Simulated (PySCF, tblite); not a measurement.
**C5H8GeN2O2: geometry, infrared bands and NMR shifts**

Wanted: the infrared bands and NMR shifts of C5H8GeN2O2 (`COc1cc(C=O)n[n]1[GeH3]`), by calculation.

Computed with tblite 0.8.0 and PySCF 2.14.0, with density-fitted response routines of our own, on a single molecule in the gas phase. Atoms count from 0, in the outputs and in this text.

## 1. The starting structure

18 atoms, charge 0, multiplicity 1; geometry from: force field or distance geometry start.

Bonds of the start (Å): C0–O1 1.39, O1–C2 1.40, C2–C3 1.37, C3–C4 1.37, C4–C5 1.46, C5–O6 1.26, C4–N7 1.37, N7–N8 1.32, N8–Ge9 1.88, N8–C2 1.36, C0–H10 1.10, C0–H11 1.12, C0–H12 1.13, C3–H13 1.09, C5–H14 1.11, Ge9–H15 1.53, Ge9–H16 1.54, Ge9–H17 1.54.

## 2. Optimising the geometry with GFN2-xTB

Job settings and geometry (Å):

```
{"job": {"kind": "relax", "xc": "GFN2-xTB", "basis": "xTB"}, "charge": 0, "multiplicity": 1}
C     -2.678800    -0.791300     0.224700
O     -1.730900     0.215700     0.107900
C     -0.348800    -0.018100     0.030800
C      0.328900    -1.207900     0.015300
C      1.656900    -0.864700    -0.078400
C      2.784200    -1.784500    -0.134900
O      2.615000    -3.034500    -0.075100
N      1.763200     0.501400    -0.140900
N      0.542600     1.005700    -0.075600
Ge     0.115000     2.840500    -0.112500
H     -2.204200    -1.785300     0.159900
H     -3.308300    -0.729500     1.147400
H     -3.392100    -0.749700    -0.648400
H     -0.076500    -2.213100     0.089100
H      3.806900    -1.371300    -0.219600
H      0.619100     3.413100    -1.438200
H     -1.396800     3.031400     0.123100
H      0.895800     3.548500     1.013500
```

The run is started by

```sh
OMP_NUM_THREADS=1 python probes_run.py task.json out
```

This one command runs all jobs of the session in turn.

The log of the run:

```text
step      E/eV     max force
  0    -833.97743    3.527
  1    -834.20701    3.871
  2    -834.31421    0.957
  3    -834.35078    0.522
  4    -834.40672    0.472
  5    -834.43170    0.428
  6    -834.45390    0.277
  7    -834.46594    0.244
  8    -834.47617    0.246
  9    -834.48723    0.298
 10    -834.49571    0.206
 11    -834.50142    0.192
 12    -834.50632    0.220
 13    -834.51115    0.198
 14    -834.51512    0.180
 15    -834.51788    0.124
 16    -834.52007    0.129
 17    -834.52217    0.115
 18    -834.52409    0.095
 19    -834.52569    0.094
 20    -834.52725    0.102
 21    -834.52922    0.139
 22    -834.53159    0.127
 23    -834.53378    0.120
 24    -834.53553    0.115
 25    -834.53707    0.117
 26    -834.53863    0.123
 27    -834.54022    0.115
 28    -834.54150    0.083
 29    -834.54226    0.053
 30    -834.54263    0.045
 31    -834.54286    0.032
 32    -834.54301    0.024
 33    -834.54312    0.032
 34    -834.54323    0.041
 35    -834.54333    0.034
 36    -834.54341    0.022
 37    -834.54347    0.018
 38    -834.54352    0.023
 39    -834.54358    0.023
 40    -834.54363    0.019
 41    -834.54367    0.017
 42    -834.54372    0.020
 43    -834.54378    0.022
 44    -834.54384    0.020
 45    -834.54389    0.016
 46    -834.54393    0.014
 47    -834.54396    0.014
 48    -834.54399    0.017
 49    -834.54404    0.022
 50    -834.54411    0.027
 51    -834.54421    0.030
 52    -834.54434    0.030
 53    -834.54451    0.035
 54    -834.54469    0.040
 55    -834.54484    0.036
 56    -834.54495    0.028
 57    -834.54505    0.025
 58    -834.54516    0.037
 59    -834.54534    0.056
 60    -834.54558    0.061
 61    -834.54585    0.040
 62    -834.54612    0.038
 63    -834.54637    0.036
 64    -834.54662    0.051
 65    -834.54691    0.050
 66    -834.54736    0.057
 67    -834.54807    0.077
 68    -834.54893    0.126
 69    -834.54397    0.410
 70    -834.55057    0.102
 71    -834.55148    0.097
 72    -834.55298    0.249
 73    -834.55524    0.105
 74    -834.55642    0.118
 75    -834.55051    0.547
 76    -834.56166    0.128
 77    -834.56398    0.127
 78    -834.54885    0.779
 79    -834.57002    0.156
 80    -834.57346    0.171
 81    -834.56446    0.770
 82    -834.58357    0.165
 83    -834.58773    0.167
 84    -834.59294    0.363
 85    -834.59571    0.167
 86    -834.59701    0.125
 87    -834.59934    0.086
 88    -834.60158    0.096
 89    -834.60435    0.131
 90    -834.60656    0.104
 91    -834.60843    0.107
 92    -834.61038    0.111
 93    -834.61223    0.146
 94    -834.61494    0.118
 95    -834.61801    0.203
 96    -834.62085    0.108
 97    -834.62325    0.173
 98    -834.62526    0.195
 99    -834.62668    0.110
100    -834.62767    0.077
101    -834.62876    0.054
102    -834.62917    0.055
103    -834.62946    0.046
104    -834.62966    0.032
105    -834.62986    0.031
106    -834.63009    0.047
107    -834.63043    0.056
108    -834.63089    0.059
109    -834.63130    0.045
110    -834.63165    0.055
111    -834.63204    0.060
112    -834.63267    0.052
113    -834.63350    0.068
114    -834.63448    0.078
115    -834.63544    0.070
116    -834.63624    0.072
117    -834.63702    0.064
118    -834.63789    0.080
119    -834.63914    0.090
120    -834.64081    0.101
121    -834.64295    0.108
122    -834.64464    0.110
123    -834.64633    0.085
124    -834.64727    0.076
125    -834.64840    0.069
126    -834.64924    0.077
127    -834.65057    0.073
128    -834.65161    0.069
129    -834.65232    0.054
130    -834.65270    0.048
131    -834.65292    0.051
132    -834.65323    0.044
133    -834.65354    0.041
134    -834.65397    0.045
135    -834.65457    0.088
136    -834.65538    0.105
137    -834.65651    0.095
138    -834.65797    0.081
139    -834.65893    0.086
140    -834.65980    0.167
141    -834.66137    0.119
142    -834.66306    0.063
143    -834.66465    0.082
144    -834.66577    0.117
145    -834.66682    0.103
146    -834.66753    0.068
147    -834.66796    0.058
148    -834.66831    0.044
149    -834.66864    0.028
150    -834.66886    0.040
151    -834.66921    0.047
152    -834.66973    0.055
153    -834.67041    0.044
154    -834.67109    0.033
155    -834.67156    0.047
156    -834.67192    0.047
157    -834.67231    0.041
158    -834.67264    0.044
159    -834.67291    0.057
160    -834.67316    0.036
161    -834.67343    0.044
162    -834.67370    0.032
163    -834.67400    0.040
164    -834.67415    0.049
165    -834.67433    0.035
166    -834.67448    0.024
167    -834.67461    0.021
168    -834.67469    0.018
169    -834.67476    0.019
170    -834.67480    0.013
171    -834.67483    0.011
172    -834.67485    0.009
```

The steps of the relaxation: (not every step is listed)

```csv
step,energy from step 0 (eV),largest force (eV/Å)
0,0.0000,3.5271
1,-0.2296,3.8706
2,-0.3368,0.9571
3,-0.3733,0.5221
4,-0.4293,0.4715
5,-0.4543,0.4277
6,-0.4765,0.2768
7,-0.4885,0.2445
8,-0.4987,0.2455
23,-0.5563,0.1200
38,-0.5661,0.0228
53,-0.5671,0.0347
68,-0.5715,0.1264
83,-0.6103,0.1670
98,-0.6478,0.1953
113,-0.6561,0.0677
128,-0.6742,0.0688
143,-0.6872,0.0818
158,-0.6952,0.0435
167,-0.6972,0.0211
168,-0.6973,0.0181
169,-0.6973,0.0189
170,-0.6974,0.0130
171,-0.6974,0.0106
172,-0.6974,0.0094
```

Close pairs (by a distance rule), those that changed most:

```
   bond  before (Å)  after (Å)  change (Å)
Ge9–H17       1.542      1.485      -0.057
  C5–O6       1.263      1.206      -0.057
  O1–C2       1.404      1.349      -0.055
Ge9–H16       1.542      1.491      -0.051
 N8–Ge9       1.884      1.839      -0.046
  C3–C4       1.375      1.420      +0.045
  C4–N7       1.372      1.330      -0.042
 C0–H12       1.128      1.088      -0.040
```

The final coordinates are the input of the step that follows.

## 3. Vibrational analysis with GFN2-xTB

Job settings and geometry (Å):

```
{"job": {"kind": "ir", "xc": "GFN2-xTB", "basis": "xTB"}, "charge": 0, "multiplicity": 1}
C     -2.640560    -0.672247    -0.061729
O     -1.666212     0.350266    -0.073145
C     -0.382979    -0.062557    -0.013242
C      0.279497    -1.258480     0.058823
C      1.645627    -0.872915     0.089636
C      2.816236    -1.729223     0.165537
O      2.798309    -2.934944     0.196762
N      1.766248     0.450271     0.039725
N      0.528926     0.936252    -0.023450
Ge     0.051426     2.709736    -0.110149
H     -2.521662    -1.332801    -0.924958
H     -2.574409    -1.261943     0.857012
H     -3.606198    -0.173842    -0.110363
H     -0.100788    -2.257565     0.088442
H      3.762175    -1.157270     0.194885
H     -0.710891     2.879446    -1.380884
H     -0.807001     2.970604     1.080973
H      1.353496     3.423529    -0.085531
```

The log of the run:

```text
mode    cm-1     km/mol
  1      68.6      0.05
  2      81.2      1.59
  3      92.7      5.30
  4     121.9      5.16
  5     138.7      3.23
  6     144.4      0.31
  7     165.3      9.90
  8     209.0      0.58
  9     242.0      9.85
 10     292.4     21.52
 11     358.9     14.85
 12     463.1      9.79
 13     512.3     15.82
 14     565.4     77.18
 15     602.9     97.15
 16     632.1     28.62
 17     642.2     14.17
 18     660.3     29.86
 19     728.7    295.30
 20     783.4      5.18
 21     793.4     50.35
 22     797.7    115.05
 23     822.8     93.13
 24     920.6      0.53
 25    1016.8     28.81
 26    1032.9     11.71
 27    1076.2     58.81
 28    1126.5      1.92
 29    1128.7     55.40
 30    1162.3     11.03
 31    1254.2    210.53
 32    1320.5     13.12
 33    1347.6      2.01
 34    1398.7      5.42
 35    1443.8     49.92
 36    1457.9      7.91
 37    1468.5    240.62
 38    1472.9     29.09
 39    1582.0    233.68
 40    1743.9    450.12
 41    2028.4     67.46
 42    2092.8    383.71
 43    2142.3    292.71
 44    2790.5    109.36
 45    2952.3     25.24
 46    2964.5     25.09
 47    3040.0      8.19
 48    3197.0      4.96
```

The strongest bands and the atoms that carry them (share of the mass-weighted mode):

| cm⁻¹ | km/mol | atoms |
| --- | --- | --- |
| 729 | 295.3 | H17 36 %, H16 30 %, H15 30 % |
| 798 | 115.0 | H17 56 %, H16 21 %, H15 20 % |
| 1254 | 210.5 | N8 50 %, N7 41 % |
| 1468 | 240.6 | C4 45 %, N7 20 %, C2 15 % |
| 1582 | 233.7 | C2 60 %, C3 25 % |
| 1744 | 450.1 | C5 60 %, O6 38 % |
| 2093 | 383.7 | H16 50 %, H15 48 % |
| 2142 | 292.7 | H17 84 % |

## 4. NMR shieldings: PBE0/pcSseg-1

The job, as its differences from that of step 3:

```diff
@@ -1,2 +1,2 @@
-{"job": {"kind": "ir", "xc": "GFN2-xTB", "basis": "xTB"}, "charge": 0, "multiplicity": 1}
+{"job": {"kind": "nmr", "xc": "PBE0", "basis": "pcSseg-1"}, "charge": 0, "multiplicity": 1}
 C     -2.640560    -0.672247    -0.061729
```

Method: GIAO PBE0/pcSseg-1 NMR shielding, non-relativistic, gas phase.

The log of the run:

```text
coarse grid: 73696 points
cycle   1  E = -2531.0191994147  dE =  1.352e+00  |g| = 1.226e+00  |ddm| = 4.219e+00
cycle   2  E = -2530.5019298209  dE =  5.173e-01  |g| = 1.981e+00  |ddm| = 3.557e+00
cycle   3  E = -2531.1789510671  dE = -6.770e-01  |g| = 4.609e-01  |ddm| = 3.103e+00
cycle   4  E = -2531.2162775662  dE = -3.733e-02  |g| = 1.201e-01  |ddm| = 4.986e-01
cycle   5  E = -2531.2179601600  dE = -1.683e-03  |g| = 5.798e-02  |ddm| = 1.207e-01
cycle   6  E = -2531.2186358601  dE = -6.757e-04  |g| = 1.478e-02  |ddm| = 5.558e-02
cycle   7  E = -2531.2186787434  dE = -4.288e-05  |g| = 4.745e-03  |ddm| = 1.546e-02
cycle   8  E = -2531.2186826238  dE = -3.880e-06  |g| = 1.505e-03  |ddm| = 4.528e-03
final grid: 156456 points
cycle   9  E = -2531.2186293171  dE =  1.237e-06  |g| = 2.842e-03  |ddm| = 5.184e-03
cycle  10  E = -2531.2186235364  dE =  5.781e-06  |g| = 5.851e-03  |ddm| = 7.565e-03
cycle  11  E = -2531.2186310548  dE = -7.518e-06  |g| = 3.757e-04  |ddm| = 5.316e-03
cycle  12  E = -2531.2186310836  dE = -2.877e-08  |g| = 4.887e-05  |ddm| = 3.372e-04
cycle  13  E = -2531.2186310840  dE = -4.184e-10  |g| = 1.618e-05  |ddm| = 5.773e-05
converged SCF energy = -2531.2186310840

GIAO shielding tensors (ppm)
atom      isotropic    diamagn.    paramagn.     s11        s22        s33       span
  0 C      128.408     244.955    -116.547    100.050    101.033    184.140     84.090
  1 O      248.138     402.085    -153.947    153.872    295.152    295.389    141.518
  2 C       18.327     252.980    -234.653    -42.175     21.743     75.413    117.588
  3 C      100.172     259.524    -159.352     46.338     77.844    176.333    129.994
  4 C       26.494     259.265    -232.771    -40.205      6.792    112.895    153.100
  5 C       -4.941     241.409    -246.350    -95.113    -11.083     91.374    186.486
  6 O     -319.848     398.577    -718.425   -941.804   -408.290    390.550   1332.354
  7 N      -93.439     324.870    -418.309   -374.427    -71.253    165.365    539.792
  8 N       51.896     338.567    -286.670    -36.449     67.869    124.270    160.719
  9 Ge    1489.525    2757.269   -1267.744   1423.119   1437.902   1607.553    184.434
 10 H       27.721      29.868      -2.147     24.306     24.885     33.973      9.667
 11 H       27.722      29.877      -2.155     24.306     24.899     33.962      9.656
 12 H       27.410      28.388      -0.978     22.746     25.726     33.758     11.013
 13 H       25.573      34.807      -9.234     21.605     26.009     29.105      7.500
 14 H       21.679      25.020      -3.340     19.074     21.513     24.452      5.378
 15 H       26.786      29.809      -3.023     19.758     22.982     37.618     17.859
 16 H       26.786      29.831      -3.045     19.736     23.027     37.595     17.859
 17 H       26.810      29.248      -2.439     19.305     22.610     38.513     19.209
```

It took 53 s on 1 thread of Arm Neoverse V1, shared host; peak memory 1.1 GiB.

Shifts follow as δ = σ(reference) − σ, with reference shieldings (ppm) from runs at the same level and on the same kind of geometry: 1H TMS 31.72, 13C TMS 186.9, 15N NH3 267.7, 17O H2O 336.1, 73Ge GeMe4 1331. The references are single molecules in the gas phase, so shifts against H2O, NH3, PH3, H3PO4 or CFCl3 are not on the usual liquid scales and can be off by tens of ppm. Atoms listed in one row are averaged.

```
        atoms                                          environment  σ (ppm)  δ (ppm)
           C5                             aldehyde carbonyl carbon     -4.9    191.9
           C2                       aromatic carbon bearing oxygen     18.3    168.6
           C4  substituted aromatic carbon next to a ring nitrogen     26.5    160.4
           C3                                          aromatic CH    100.2     86.8
           C0                            methyl carbon bonded to O    128.4     58.5
          H14              hydrogen on an aldehyde carbonyl carbon    21.68    10.04
          H13                           hydrogen on an aromatic CH    25.57     6.14
H15, H16, H17                  hydrogen on a germanium bonded to N    26.79     4.92
H10, H11, H12              hydrogen on a methyl carbon bonded to O    27.62     4.10
           O6                                      aldehyde oxygen   -319.8    655.9
           O1                                         ether oxygen    248.1     87.9
           N7                   pyridine-type nitrogen of an azole    -93.4    361.2
           N8                           pyrrole-type ring nitrogen     51.9    215.8
          Ge9                           germanium bonded to N, 3 H     1490     -159
```

The run also stored atomic charges by several schemes (e):

```csv
atoms,Mulliken,IAO,Hirshfeld,ESP fit
C0,-0.03,-0.21,-0.02,-0.24
O1,-0.51,-0.33,-0.10,-0.27
C2,0.64,0.25,0.10,0.34
C3,-0.27,-0.30,-0.12,-0.59
C4,0.04,0.03,0.00,0.36
C5,0.35,0.24,0.11,0.36
O6,-0.37,-0.41,-0.24,-0.45
N7,-0.23,-0.24,-0.14,-0.61
N8,-0.69,-0.21,-0.07,0.17
Ge9,0.52,0.65,0.38,0.41
```

Mayer bond orders: C0–O1 0.90, O1–C2 1.00, C2–C3 1.48, C3–C4 1.20, C4–C5 1.03, C5–O6 2.00, C4–N7 1.47, N7–N8 1.17, N8–Ge9 0.64, N8–C2 1.04.

Ring of atoms C2, C3, C4, N7, N8: NICS(0) -12.1, NICS(1) -10.9, NICS(1)zz -25.3 ppm (means of both faces).

## 5. Outcome

| quantity | value |
| --- | --- |
| strongest single infrared mode (GFN2-xTB) | 1744 cm⁻¹, 450 km/mol |
| zero-point energy (GFN2-xTB) | 75.9 kcal/mol |
| 13C shifts against TMS (PBE0/pcSseg-1) | 191.9, 168.6, 160.4, 86.8, 58.5 ppm |
| 1H shifts against TMS (PBE0/pcSseg-1, means over atoms taken as alike) | 10.04, 6.14, 4.92, 4.10 ppm |
| 17O shifts against H2O (PBE0/pcSseg-1) | 655.9, 87.9 ppm |
| 15N shifts against NH3 (PBE0/pcSseg-1) | 361.2, 215.8 ppm |
| 73Ge shifts against GeMe4 (PBE0/pcSseg-1) | -159 ppm |

In words: Over 172 steps the energy fell by 0.697 eV; of the close pairs, Ge9–H17 changed most, 1.542 to 1.485 Å. No mode is imaginary among the 48: a minimum at this level. The strongest single mode, at 1744 cm⁻¹, moves mainly C5 and O6. Unscaled tight-binding wavenumbers are off by several per cent, some by more. Its intensities can rank the bands wrongly. The most deshielded carbon is C5 (aldehyde carbonyl carbon), at 191.9 ppm: the double bond to the heteroatom, with no lone-pair donor beside it, deshields it most. H14 (hydrogen on an aldehyde carbonyl carbon) lies farthest downfield among hydrogen, at 10.04 ppm; deshielded by the polar, anisotropic C=O bond. At PBE0/pcSseg-1: The widest tensor belongs to O6: span 1332 ppm, with a paramagnetic part of -718 ppm. NICS(1)zz of -25 ppm above the planar ring from C2 marks a diatropic (aromatic) ring current. Spin-orbit coupling is left out, which matters for shieldings and couplings at and beside the heavy atoms.
